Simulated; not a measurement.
Working through a single point from an input written key by key of CH8B2SSi, SMILES BC(B)S[SiH3]

With the Python package of the program (0.2.0).

The cells in order, each with its output:

```python
import dft as az
import numpy as np
```

```python
DECK = """
crystal:
  periodic: [false, false, false]
  atoms:
    - { symbol: B, position_ang: [-0.9687, 1.4149, -0.2893] }
    - { symbol: C, position_ang: [-1.0902, -0.0022, 0.433] }
    - { symbol: B, position_ang: [-1.1521, -1.2026, -0.6157] }
    - { symbol: S, position_ang: [0.2152, -0.2499, 1.6998] }
    - { symbol: Si, position_ang: [1.9857, -0.1686, 0.453] }
    - { symbol: H, position_ang: [-0.7324, 1.4927, -1.4454] }
    - { symbol: H, position_ang: [-0.9979, 2.4033, 0.3568] }
    - { symbol: H, position_ang: [-2.0615, 0.0001, 0.9694] }
    - { symbol: H, position_ang: [-2.137, -1.8478, -0.7131] }
    - { symbol: H, position_ang: [-0.2729, -1.3808, -1.3837] }
    - { symbol: H, position_ang: [2.0306, -1.3337, -0.4421] }
    - { symbol: H, position_ang: [2.0038, 1.0715, -0.3364] }
    - { symbol: H, position_ang: [3.1776, -0.1969, 1.3135] }
basis:
  gaussian: { orbitals: def2-SVP }
hamiltonian:
  xc: r2scan
output:
  forces: true
"""
```

```python
session = az.Session.from_yaml(DECK)
rep = session.plan(threads=1).execute().report

print("reference energy %16.6f eV" % rep["reference_energy_ev"])
print("total energy     %16.6f eV" % rep["free_energy_ev"])
print("occupied orbitals outside the frozen core (up, down):", rep["n_occupied"], " frozen:", rep["n_frozen"], " virtual:", rep["n_virtual"])
symbols = ["B", "C", "B", "S", "Si", "H", "H", "H", "H", "H", "H", "H", "H"]

forces = np.array(rep["forces_ev_ang"])
print("largest force", round(float(np.linalg.norm(forces, axis=1).max()), 4), "eV/A, rms", round(float(np.sqrt((forces ** 2).mean())), 4))
charges = rep["charge_distribution"]
print("dipole moment", round(4.803205 * float(np.linalg.norm(charges["dipole_moment_e_ang"])), 3), "D")
print("Mulliken:", [(s, round(q, 3)) for s, q in zip(symbols, charges["mulliken_charges_e"])])
```

    reference energy    -21220.694415 eV
    total energy        -21220.694415 eV
    occupied orbitals outside the frozen core (up, down): [27, 27]  frozen: 0  virtual: [91, 91]
    largest force 1.7178 eV/A, rms 0.4877
    dipole moment 0.619 D
    Mulliken: [('B', 0.127), ('C', -0.291), ('B', 0.134), ('S', -0.232), ('Si', 0.364), ('H', -0.016), ('H', -0.004), ('H', 0.104), ('H', -0.016), ('H', -0.012), ('H', -0.054), ('H', -0.054), ('H', -0.05)]

What to keep in mind:
- Total energies depend on the basis set; only differences at equal settings carry meaning.
- The geometry is a force-field or estimated start, not a minimum of this method, and the basis set is short of its limit.
- Wall time of the script: 10 s on 1 thread of Intel(R) Xeon(R) Platinum 8259CL CPU @ 2.50GHz (Skylake/Cascade Lake) (shared host), peak memory 0.24 GiB.

(Lines on the test bed's own set-up are left out of the output.)
